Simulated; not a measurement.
# F on a two-dimensional sheet of GaN of the honeycomb type: a line through a two-coordinate scan

How does the energy of F on a two-dimensional sheet of GaN of the honeycomb type (2 atoms of substrate and one adsorbate in a 1 × 1 cell) vary with height of F3 above the plane of Ga1, at position of F3 along the long diagonal of the hexagonal surface cell, from above Ga1 = 0.62 Å?

Program: an electronic-structure code. Level of theory: DFT PBE+D3(BJ), scalar-relativistic, plane waves, PAW. These are calculated values, not measurements.

19 further runs of the same task are left out: 19 set aside as unsound or not needed.

## 1. The structure to begin with

The structure is monoclinic, space group Cm (No. 8). Conventional cell: a = 5.554 Å, b = 3.207 Å, c = 17.000 Å, α = 90.00°, β = 90.00°, γ = 90.00°. Ga (site symmetry m) has 1 F at 1.52 Å and 3 N at 1.85 Å as nearest neighbours. N (site symmetry m) has 3 Ga at 1.85 Å and 1 F at 1.86 Å as nearest neighbours. F (site symmetry m) is surrounded by 1 Ga at 1.52 Å.

Coordinates:

```xyz
3
Lattice="3.2066 0.0000 0.0000 -1.6033 2.7770 0.0000 0.0000 0.0000 17.0000" Properties=species:S:1:pos:R:3 pbc="T T T"
Ga    0.0000    1.8513    4.0000
N     1.6033    0.9257    4.0000
F     0.5344    1.5428    5.3900
```

This is the geometry of the first run shown, built on a cell relaxed beforehand with the same method.

## 2. The scan

Atoms count from 1 in the order of the input.

F is moved along a line over the surface and along the normal, above a rigid substrate.

The axes are (1) position of F3 along the long diagonal of the hexagonal surface cell, from above Ga1: 9 values from 0.00 to 4.94 Å, periodic; (2) height of F3 above the plane of Ga1: 8 values from −0.30 to 3.55 Å.

Nothing else is relaxed. Points are written as (first, second).

## 3. Point (0.62 Å, 1.39 Å)

The cell repeats along c, and a dipole correction in the vacuum removes the field between the copies.

File input.yaml:

```yaml
crystal:
  lattice:
    - [3.2065728721, 0.0, 0.0]
    - [-1.603286436, 2.7769735663, 0.0]
    - [0.0, 0.0, 17.0]
  atoms:
    - { symbol: Ga, position: [0.3333333333, 0.6666666667, 0.2352941176] }
    - { symbol: "N", position: [0.6666666667, 0.3333333333, 0.2352941176] }
    - { symbol: F, position: [0.4444444444, 0.5555555556, 0.3170588235], spin: 1.0 }
basis:
  ecutwfc: 420
kpoints:
  mp_grid: { grid: [9, 9, 1] }
hamiltonian:
  xc: pbe
  pseudopotentials: { kind: paw, paw: { folder: soft_1 } }
  dispersion: d3bj
scf:
  occupations: { method: gaussian, width: 0.05 }
output:
  forces: true
  eigenvalues: true
  populations: true
magnetization:
  spin_polarized: true
efield:
  axis: 3
  dipole_correction: true
  ramp_width: 0.04
```

On the command line:

```bash
$ dft run input.yaml --threads 1 --pin off --max-ram 3072MiB --backend cpu --events-out ev --progress --plain --runs-dir out
```

The program printed:

```text
Warning: RAYON_NUM_THREADS=1 ignored (pool sized by the plan → 1); use --threads N
Engine: dft, aarch64-unknown-linux-gnu
Pseudopotentials: kind: paw
Pseudopotential: Ga, paw, valence charge 13, recommended cutoff 420 eV (normal), <dir>
Pseudopotential: N, paw, valence charge 5, recommended cutoff 420 eV (normal), <dir>
Pseudopotential: F, paw, valence charge 7, recommended cutoff 420 eV (normal), <dir>
Functional definition: PBE
  parameter kappa = 0.804
  parameter beta = 0.06672455060314922
  exchange = pbe_x(kappa = kappa, mu = beta*pi^2/3)
  correlation = pbe_c(beta = beta)
Crystal: 3 atoms, lattice volume = 151.378 Å³
Basis set: ecut = 420 eV, 2985 PW (Γ), exchange–correlation on 48×48×240 points (8 copies of the dense FFT grid, shifted against one another)
Bands: 17, of which v1, the nominal top of the filled ones, is band 13 counted from 1 (12 counted from 0)
Symmetry: 2 space group operations
k-points: 25 of 81 (time reversal used)
Non-local potential: Ga, projectors of the file, l = 0: 2, l = 1: 2, l = 2: 3, l = 3: 1
Non-local potential: N, projectors of the file, l = 0: 2, l = 1: 2, l = 2: 1
Non-local potential: F, projectors of the file, l = 0: 2, l = 1: 2, l = 2: 1
PAW form: soft (Blöchl's): semilocal exchange-correlation on the pseudo side does not see the compensation charge
PAW one-centre angular grid: Ga, 590 points (default); XC on 64 Gauss nodes
PAW one-centre angular grid: N, 110 points (default); XC on 64 Gauss nodes
PAW one-centre angular grid: F, 110 points (default); XC on 64 Gauss nodes
Initial density: superposition of atomic densities (neutral atoms: chi_scale 0, normalization atom)
Starting moments: Σ|m| = 1 μB on 1 of 3 sites
Initial wavefunctions: pseudopotential atomic-orbital guess
Functional: x = pbe(κ = 0.804, μ = 0.2195149727645171), c = pbe(β = 0.06672455060314922)
SCF iter   1: F=—  HF=-4973.092981 eV  |F-HF|=—  |Δ(HF+E_count)|=         —  Δρ=4.68e-2 (↑4.23e-2 ↓4.68e-2)  dr2=7.50e0  dr2_m=1.02e0  M=0.927 μB ∫|m|=0.965 μB  β_m=0.30  ethr=3.10e-3  p=0.000 e·Å  D=1.28e-7 V/Å  ΔV_dip=-0.00 eV  dr2_dipole=1.58e-1  V_vac-E_F(+/−)=9.40/9.40 eV  ⟨swp⟩=6.6  Hψ=4994  notcnv=0
efield: sawtooth ramp at fractional position 0.7562 (placed from the atoms, in the widest stretch of the axis that holds none; the zero of the levels goes with the place), width 0.0400; the density the first Hamiltonian is built on has a dipole p = 0.000 e·Å; the dipole correction subtracts the counter field D = 1.28e-7 V/Å, which shifts the + side's vacuum level by -0.00 eV against the − side's; the planar-averaged density in the ramp window peaks in size at 5.5e-6 e/Å³
preconditioner: auto → LDOS  [metal: Δε(μ)=0.034 eV  Ē_g=17.775 eV  σ=0.050 eV  W_gap=0.36  n_scr=10 (ndim 8)  ℏωp=15.1 eV  f_vac=0.714  D(μ)=2.48/eV (n_scr^D=8)]
spin=Collinear: LDOS preconditioning applied to the charge; magnetization (m = ρ↑ − ρ↓) channel mixes plain (no charge-response kernel on spin).
SCF iter   2: F=—  HF=-4972.065987 eV  |F-HF|=—  |Δ(HF+E_count)|=    1.03e0  Δρ=3.07e-2 (↑3.07e-2 ↓3.01e-2)  dr2=3.48e0  dr2_m=6.09e-1  M=1.000 μB ∫|m|=1.033 μB  β_m=0.30  ethr=3.10e-3  p=-0.026 e·Å  D=-3.14e-2 V/Å  ΔV_dip=0.53 eV  dr2_dipole=1.19e-1  V_vac-E_F(+/−)=8.64/8.11 eV  ⟨swp⟩=2.3  Hψ=1995  notcnv=0  defer=9  κ⁻¹=1.0e0(r=1)
preconditioner: auto → none  [insulator: Δε(μ)=0.237 eV  Ē_g=17.334 eV  σ=0.050 eV  W_gap=1.00  n_scr=10 (ndim 8)  ℏωp=15.1 eV  f_vac=0.719  D(μ)=0.00/eV (n_scr^D=0)  ε∞_Penn≈1.8]
SCF iter   3: F=—  HF=-4971.210963 eV  |F-HF|=—  |Δ(HF+E_count)|=   8.55e-1  Δρ=2.12e-2 (↑2.12e-2 ↓1.17e-2)  dr2=3.03e-1  dr2_m=2.42e-1  M=1.000 μB ∫|m|=1.031 μB  β_m=0.30  ethr=3.10e-3  p=-0.170 e·Å  D=-2.03e-1 V/Å  ΔV_dip=3.46 eV  dr2_dipole=1.50e-2  V_vac-E_F(+/−)=7.85/4.39 eV  ⟨swp⟩=4.8  Hψ=3132  notcnv=0  defer=18  κ⁻¹=3.3e-2(r=2)
SCF iter   4: F=—  HF=-4971.297152 eV  |F-HF|=—  |Δ(HF+E_count)|=   8.62e-2  Δρ=1.39e-2 (↑1.39e-2 ↓1.20e-2)  dr2=8.48e-2  dr2_m=1.78e-1  M=1.000 μB ∫|m|=1.033 μB  β_m=0.30  ethr=1.21e-3  p=-0.131 e·Å  D=-1.56e-1 V/Å  ΔV_dip=2.66 eV  dr2_dipole=1.79e-3  V_vac-E_F(+/−)=7.47/4.81 eV  ⟨swp⟩=3.3  Hψ=1619  notcnv=0  defer=21  κ⁻¹=1.2e-2(r=3)
SCF iter   5: F=—  HF=-4971.392067 eV  |F-HF|=—  |Δ(HF+E_count)|=   9.49e-2  Δρ=8.98e-3 (↑8.98e-3 ↓8.51e-3)  dr2=1.94e-2  dr2_m=9.67e-2  M=1.000 μB ∫|m|=1.035 μB  β_m=0.30  ethr=3.39e-4  p=-0.140 e·Å  D=-1.68e-1 V/Å  ΔV_dip=2.85 eV  dr2_dipole=7.35e-4  V_vac-E_F(+/−)=7.45/4.60 eV  ⟨swp⟩=3.1  Hψ=1616  notcnv=0  defer=22  κ⁻¹=1.4e-3(r=4)
SCF iter   6: F=—  HF=-4971.436878 eV  |F-HF|=—  |Δ(HF+E_count)|=   4.48e-2  Δρ=6.31e-3 (↑6.31e-3 ↓5.90e-3)  dr2=2.05e-3  dr2_m=5.09e-2  M=1.000 μB ∫|m|=1.037 μB  β_m=0.30  ethr=7.76e-5  p=-0.155 e·Å  D=-1.85e-1 V/Å  ΔV_dip=3.14 eV  dr2_dipole=4.13e-5  V_vac-E_F(+/−)=7.40/4.26 eV  ⟨swp⟩=3.7  Hψ=1691  notcnv=0  defer=23  κ⁻¹=1.6e-4(r=5)
SCF iter   7: F=—  HF=-4971.451648 eV  |F-HF|=—  |Δ(HF+E_count)|=   1.48e-2  Δρ=4.87e-3 (↑4.61e-3 ↓4.87e-3)  dr2=6.89e-4  dr2_m=3.10e-2  M=1.000 μB ∫|m|=1.039 μB  β_m=1.20  ethr=8.21e-6  p=-0.154 e·Å  D=-1.84e-1 V/Å  ΔV_dip=3.12 eV  dr2_dipole=8.48e-5  V_vac-E_F(+/−)=7.41/4.28 eV  ⟨swp⟩=2.9  Hψ=1758  notcnv=0  defer=22
Mixer restart at iter 7: flushing history
spin-set hold released at iteration 7 (site moments contracting): the magnetisation degrees of freedom join the quasi-Newton model from the next iteration; the mixer history was flushed
SCF iter   8: F=—  HF=-4971.464739 eV  |F-HF|=—  |Δ(HF+E_count)|=   1.31e-2  Δρ=9.77e-4 (↑4.63e-4 ↓9.77e-4)  dr2=1.96e-3  dr2_m=2.70e-4  M=1.000 μB ∫|m|=1.048 μB  β_m=1.20  ethr=2.76e-6  p=-0.157 e·Å  D=-1.88e-1 V/Å  ΔV_dip=3.20 eV  dr2_dipole=1.59e-4  V_vac-E_F(+/−)=7.44/4.25 eV  ⟨swp⟩=3.3  Hψ=2095  notcnv=0  defer=23  κ⁻¹=1.0e0(r=1)
density mixer auto → broyden: gapped, with few screened modes (density of states about μ 0.38 of a free-electron gas's, 10 screened modes)
SCF iter   9: F=—  HF=-4971.467025 eV  |F-HF|=—  |Δ(HF+E_count)|=   2.29e-3  Δρ=4.51e-4 (↑4.51e-4 ↓3.04e-4)  dr2=3.30e-4  dr2_m=2.66e-5  M=1.000 μB ∫|m|=1.049 μB  β_m=1.20  ethr=2.76e-6  p=-0.162 e·Å  D=-1.94e-1 V/Å  ΔV_dip=3.29 eV  dr2_dipole=2.41e-6  V_vac-E_F(+/−)=7.50/4.21 eV  ⟨swp⟩=2.1  Hψ=1731  notcnv=0  defer=23  κ⁻¹=8.8e-2(r=2)
SCF iter  10: F=—  HF=-4971.468258 eV  |F-HF|=—  |Δ(HF+E_count)|=   1.23e-3  Δρ=2.52e-4 (↑2.48e-4 ↓2.52e-4)  dr2=1.30e-4  dr2_m=9.20e-6  M=1.000 μB ∫|m|=1.049 μB  β_m=1.20  ethr=1.32e-6  p=-0.162 e·Å  D=-1.93e-1 V/Å  ΔV_dip=3.28 eV  dr2_dipole=2.95e-6  V_vac-E_F(+/−)=7.50/4.22 eV  ⟨swp⟩=2.1  Hψ=1300  notcnv=0  defer=23  κ⁻¹=2.1e-3(r=3)
SCF iter  11: F=—  HF=-4971.469661 eV  |F-HF|=—  |Δ(HF+E_count)|=   1.40e-3  Δρ=9.12e-5 (↑8.89e-5 ↓9.12e-5)  dr2=1.58e-5  dr2_m=7.59e-7  M=1.000 μB ∫|m|=1.049 μB  β_m=1.20  ethr=5.18e-7  p=-0.163 e·Å  D=-1.95e-1 V/Å  ΔV_dip=3.31 eV  dr2_dipole=2.16e-7  V_vac-E_F(+/−)=7.51/4.21 eV  ⟨swp⟩=2.0  Hψ=1607  notcnv=0  defer=23  κ⁻¹=5.1e-4(r=4)
SCF iter  12: F=—  HF=-4971.469911 eV  |F-HF|=—  |Δ(HF+E_count)|=   2.50e-4  Δρ=3.74e-5 (↑3.73e-5 ↓3.74e-5)  dr2=2.64e-6  dr2_m=1.73e-7  M=1.000 μB ∫|m|=1.048 μB  β_m=1.20  ethr=6.30e-8  p=-0.163 e·Å  D=-1.95e-1 V/Å  ΔV_dip=3.32 eV  dr2_dipole=5.39e-10  V_vac-E_F(+/−)=7.52/4.20 eV  ⟨swp⟩=2.0  Hψ=1487  notcnv=0  defer=23  κ⁻¹=4.4e-5(r=5)
SCF iter  13: F=—  HF=-4971.469957 eV  |F-HF|=—  |Δ(HF+E_count)|=   4.61e-5  Δρ=1.13e-5 (↑1.13e-5 ↓1.09e-5)  dr2=2.06e-7  dr2_m=2.79e-8  M=1.000 μB ∫|m|=1.048 μB  β_m=1.20  ethr=1.06e-8  p=-0.163 e·Å  D=-1.95e-1 V/Å  ΔV_dip=3.32 eV  dr2_dipole=9.67e-11  V_vac-E_F(+/−)=7.52/4.20 eV  ⟨swp⟩=2.0  Hψ=1480  notcnv=0  defer=23  κ⁻¹=9.3e-6(r=6)
SCF iter  14: F=—  HF=-4971.469962 eV  |F-HF|=—  |Δ(HF+E_count)|=   4.30e-6  Δρ=3.71e-6 (↑3.47e-6 ↓3.71e-6)  dr2=2.00e-8  dr2_m=8.04e-10  M=1.000 μB ∫|m|=1.048 μB  β_m=1.20  ethr=4.00e-10  p=-0.163 e·Å  D=-1.95e-1 V/Å  ΔV_dip=3.32 eV  dr2_dipole=1.92e-11  V_vac-E_F(+/−)=7.52/4.20 eV  ⟨swp⟩=11.8  Hψ=5353  notcnv=0  κ⁻¹=8.1e-7(r=7)
iter 15 met the thresholds in force, and the SCF goes on: an eigenvalue changes by 5.73 meV, over its tolerance of 0.50 meV (output.eigenvalues, Limitations)
SCF iter  15: F=-4971.469962 eV  HF=-4971.469962 eV  |F-HF|=1.25e-7  |Δ(HF+E_count)|=   3.10e-7  Δρ=1.68e-6 (↑1.68e-6 ↓1.62e-6)  dr2=4.05e-9  dr2_m=1.99e-10  M=1.000 μB ∫|m|=1.048 μB  β_m=1.20  ethr=8.02e-11  p=-0.163 e·Å  D=-1.95e-1 V/Å  ΔV_dip=3.32 eV  dr2_dipole=5.25e-12  V_vac-E_F(+/−)=7.52/4.20 eV  ⟨swp⟩=6.2  Hψ=3405  notcnv=0  κ⁻¹=1.4e-7(r=8)
SCF iter  16: F=-4971.469962 eV  HF=-4971.469962 eV  |F-HF|=2.57e-8  |Δ(HF+E_count)|=   1.03e-7  Δρ=4.46e-7 (↑4.46e-7 ↓4.42e-7)  dr2=3.86e-10  dr2_m=1.44e-11  M=1.000 μB ∫|m|=1.048 μB  ethr=1.62e-11  p=-0.163 e·Å  D=-1.95e-1 V/Å  ΔV_dip=3.32 eV  dr2_dipole=1.60e-13  V_vac-E_F(+/−)=7.52/4.20 eV  ⟨swp⟩=3.4  Hψ=3238  notcnv=0
SCF 1 converged in 16 iterations: F = -4971.469962 eV  dr2 = 3.86e-10
this state was not tested for a lower state beside it, because the mixer in use, unlike msr1, does not test its closes by its own steps (another_mixer; see scf.mixing.algorithm and scf.lower_state_search)
SCF converged after 16 iterations
an eigenvalue changed by more than its tolerance at an iteration that met the thresholds in force, so the SCF went on 1 time: the last check found none over its tolerance
Magnetization: 1.0000 μB (13.0000 up, 12.0000 down)
Absolute magnetization: 1.0499 μB (∫|ρ↑−ρ↓|, with the PAW one-centre terms)
Spin contamination: 0.0039 ħ² per cell (⟨S²⟩ above its minimum at these occupations)
Per-site moments (μB) at R_I (Å): [(0.016380161333825183, 0.6273416949271253), (0.5278803040452926, 0.7636677306616502), (0.21427304865850602, 0.6273416949271253)]
Free energy (F): -4971.469962 eV
Harris-Foulkes:  -4971.469962 eV  (|F-HF|=2.57e-8)
Internal energy: -4971.469962 eV  (E = F + TS)
E sigma→0 (E₀):  -4971.469962 eV
Fermi energy:    -3.020110 eV
Dipole field:    D = -0.195138 V/Å  (p = -0.163246 e·Å, saw-weighted, corrected)
Work function:   Φ+ = 7.5206 eV   Φ− = 4.2033 eV
Levels:          The Fermi level and band energies are counted from a zero that moves with the ramp; work functions are not
--- Per-component energies (eV) ---
  E_band       = -335.486586
  E_kinetic    = 443.828280
  E_local      = -15096.757497  (includes V_loc(G=0)·N_el)
  E_nonlocal   = 36.728234
  E_hartree    = 7511.302786
  E_xc         = -199.737053
  E_vxc        = -230.100220  (∫ρ·V_xc dr)
  E_paw        = -2330.975068  (= ΣΔE_a)
  E_vpaw       = -510.332964  (= ΣTr[D̂ρ^β])
  E_aug_tail   = 0.001288  (compensation charges beyond the density's cutoff)
  E_efield     = 0.015928  (sawtooth field / dipole correction)
  E_vefield    = -1.459974  (∫n·V_field dr)
  E_ewald      = 4664.383077
  E_disp       = -0.259937  (pairwise vdW)
  E_smearing   = -0.000000  (= −TS)
  E_closure    = -0.000000  (closes the sum)
  Σ components = -4971.469962   (vs F -4971.469962, Δ=0.00e0)
--- Forces (eV/Å), atoms counted from 1 ---
  atom   1  Ga    -4.83482327     2.79138652   -10.53731675
  atom   2  N      1.53858029    -0.88829974    -4.70821210
  atom   3  F      3.29625242    -1.90309222    15.24552536
  max |Σ_I F_I| component: 9.44e-6 eV/Å
--- Band table (eV; the first three rows and the last of 50) ---
  k-point 0 ↑: bands = ["-27.9527", "-19.5752", "-17.1011", "-17.0647", "-16.7183", "-16.7182", "-15.8024", "-8.7385", "-7.9102", "-6.9795", "-5.7514", "-4.6559", "-3.5205", "-0.5730", "1.2024", "2.6466", "4.0489"]
  k-point 1 ↑: bands = ["-27.9332", "-19.4968", "-17.0817", "-17.0389", "-16.7388", "-16.7134", "-15.7736", "-8.7710", "-8.0976", "-7.1404", "-5.6855", "-5.0538", "-3.6013", "-0.2281", "1.5300", "2.9385", "4.2412"]
  k-point 2 ↑: bands = ["-27.8836", "-19.3012", "-17.0385", "-16.9461", "-16.7710", "-16.7123", "-15.6870", "-9.1447", "-8.4478", "-7.3551", "-6.1383", "-5.3031", "-3.6778", "0.4297", "2.3305", "3.7366", "4.7937"]
  k-point 24 ↓: bands = ["-27.3311", "-18.3947", "-16.9657", "-16.7658", "-16.6693", "-16.6591", "-15.1001", "-10.5754", "-7.9711", "-7.8309", "-5.3532", "-4.7358", "-2.0521", "1.7743", "3.5788", "5.1655", "6.3029"]
--- Löwdin populations: 3 sites ---
  site symbol       q [e]    m [muB]
     0     Ga     11.9738     0.0062
     1      N      5.5769     0.7537
     2      F      7.3599     0.2373
  spilling = 0.003576 (of n_electrons = 25.000000)
```

It took 24 s on 1 thread of Arm Neoverse V1, shared host; peak memory 0.41 GiB.

Read from this run: gap on the mesh 0.82 eV; ionisation potential 7.93 eV (top face), 4.61 eV (bottom face); electron affinity 7.11 eV (top face), 3.80 eV (bottom face); dipole along +c -0.163 e·Å per cell.

## 4. Point (0.62 Å, 1.95 Å)

input.yaml: that of step 3 with these lines changed.

```diff
@@ -8,3 +8,3 @@
     - { symbol: "N", position: [0.6666666667, 0.3333333333, 0.2352941176] }
-    - { symbol: F, position: [0.4444444444, 0.5555555556, 0.3170588235], spin: 1.0 }
+    - { symbol: F, position: [0.4444444444, 0.5555555556, 0.35], spin: 1.0 }
 basis:
```

On the command line:

```bash
$ dft run input.yaml --threads 1 --pin off --max-ram 3072MiB --backend cpu --events-out ev --progress --plain --runs-dir out
```

The program printed, shortened:

```text
Warning: RAYON_NUM_THREADS=1 ignored (pool sized by the plan → 1); use --threads N
[...]
[... 5 set-up lines as earlier in the session ...]
[...]
Crystal: 3 atoms, lattice volume = 151.378 Å³
Basis set: ecut = 420 eV, 2985 PW (Γ), exchange–correlation on 48×48×240 points (8 copies of the dense FFT grid, shifted against one another)
Bands: 17, of which v1, the nominal top of the filled ones, is band 13 counted from 1 (12 counted from 0)
[... 1 set-up line as earlier in the session ...]
k-points: 25 of 81 (time reversal used)
[...]
Starting moments: Σ|m| = 1 μB on 1 of 3 sites
[...]
Free energy (F): -4973.626928 eV
[...]
E sigma→0 (E₀):  -4973.626928 eV
Fermi energy:    -4.434716 eV
Dipole field:    D = -0.333952 V/Å  (p = -0.279372 e·Å, saw-weighted, corrected)
Work function:   Φ+ = 10.1024 eV   Φ− = 4.4252 eV
Levels:          The Fermi level and band energies are counted from a zero that moves with the ramp; work functions are not
[...]
--- Forces (eV/Å), atoms counted from 1 ---
  atom   1  Ga     0.12482411    -0.07206723     2.88118392
  atom   2  N     -0.03962267     0.02287616    -1.62948352
  atom   3  F     -0.08518127     0.04917943    -1.25173671
[...]
--- Band table (eV; the first three rows and the last of 50) ---
  k-point 0 ↑: bands = ["-25.0893", "-20.3179", "-17.9905", "-17.9837", "-17.6144", "-17.6097", "-16.9731", "-8.3911", "-6.0883", "-5.9026", "-5.4220", "-5.2217", "-5.1053", "-1.8416", "-0.0387", "1.6161", "3.7838"]
[...]
--- Löwdin populations: 3 sites ---
  site symbol       q [e]    m [muB]
     0     Ga     12.0267    -0.0221
     1      N      5.6215     0.5641
     2      F      7.2802     0.4593
  spilling = 0.002862 (of n_electrons = 25.000000)
```

Run time: 25 s. Hardware: 1 thread of Arm Neoverse V1, shared host; peak memory 0.41 GiB.

Read from this run: gap on the mesh 0.69 eV (a mesh can miss band crossings, so it may be none); dipole along +c -0.279 e·Å per cell.

## 5. The same system, input altered

input.yaml: that of step 4 with these lines changed.

```diff
@@ -12,3 +12,3 @@
 kpoints:
-  mp_grid: { grid: [9, 9, 1] }
+  mp_grid: { grid: [1, 1, 1] }
 hamiltonian:
@@ -19,2 +19,3 @@
   occupations: { method: gaussian, width: 0.05 }
+  max_iter: 60
 output:
@@ -22,3 +23,2 @@
   eigenvalues: true
-  populations: true
 magnetization:
```

On the command line:

```bash
$ dft run input.yaml --threads 1 --pin off --max-ram 3072MiB --backend cpu --events-out ev --progress --plain --runs-dir out
```

The program printed, shortened:

```text
Warning: RAYON_NUM_THREADS=1 ignored (pool sized by the plan → 1); use --threads N
[...]
[... 5 set-up lines as earlier in the session ...]
[...]
Crystal: 3 atoms, lattice volume = 151.378 Å³
Basis set: ecut = 420 eV, 2985 PW (Γ), exchange–correlation on 48×48×240 points (8 copies of the dense FFT grid, shifted against one another)
Bands: 17, of which v1, the nominal top of the filled ones, is band 13 counted from 1 (12 counted from 0)
[... 1 set-up line as earlier in the session ...]
k-points: 1
[...]
Starting moments: Σ|m| = 1 μB on 1 of 3 sites
[...]
Spin contamination: 0.0034 ħ² per cell (⟨S²⟩ above its minimum at these occupations)
Per-site moments (μB) at R_I (Å): [(0.03880748599341793, 0.7636677306616502), (0.39465667862526027, 0.7636677306616502), (0.3911192131514946, 0.8436929847895)]
Free energy (F): -4965.972688 eV
[...]
E sigma→0 (E₀):  -4965.972688 eV
Fermi energy:    -4.460230 eV
Dipole field:    D = -0.195201 V/Å  (p = -0.163299 e·Å, saw-weighted, corrected)
Work function:   Φ+ = 9.2774 eV   Φ− = 5.9590 eV
Levels:          The Fermi level and band energies are counted from a zero that moves with the ramp; work functions are not
[...]
--- Forces (eV/Å), atoms counted from 1 ---
  atom   1  Ga    -1.48247514     0.85590742     1.26688380
  atom   2  N      2.06754324    -1.19369665     0.59227308
  atom   3  F     -0.58507056     0.33779065    -1.85916068
[...]
--- Band table (eV) ---
  k-point 0 ↑: bands = ["-25.3362", "-20.6431", "-19.0405", "-18.9366", "-18.5987", "-18.5377", "-17.6644", "-8.5233", "-6.3328", "-5.8759", "-5.5463", "-5.4392", "-5.1919", "-1.8875", "0.8414", "2.5597", "3.9691"]
[...]
```

Run time: 2.8 s. Hardware: 1 thread of Arm Neoverse V1, shared host; peak memory 0.3 GiB.

## 6. Checking the result

This run ends as converged, with warnings (stability check not made). Convergence says nothing about whether the input makes sense.

The suspect setting: kpoints.mp_grid.grid is [1, 1, 1]. The zone is sampled at a single point, which suits only large cells or molecules.

The way back: set kpoints.mp_grid.grid to [9, 9, 1].

```
    run     ending  energy change  gap (eV)  abs. moment (μB)  force (eV/Å)  cycles   time
 step 4  converged              0      0.69              1.07          2.88      17   25 s
altered  converged  +2.55 eV/atom      0.92              1.07          2.46      16  2.8 s
```

Changing the k-point mesh moves the energy by +2.55 eV/atom, and the gap on the mesh goes from 0.69 to 0.92 eV and the largest force goes from 2.88 to 2.46 eV/Å. The energy is not variational in the mesh, so the sign tells nothing. A gap read on a mesh depends on which points the mesh holds, and a coarse mesh shifts the density too. Cost: 16 SCF cycles against 17, 2.8 s against 25 s.

(Continued in part 2 of 2.)
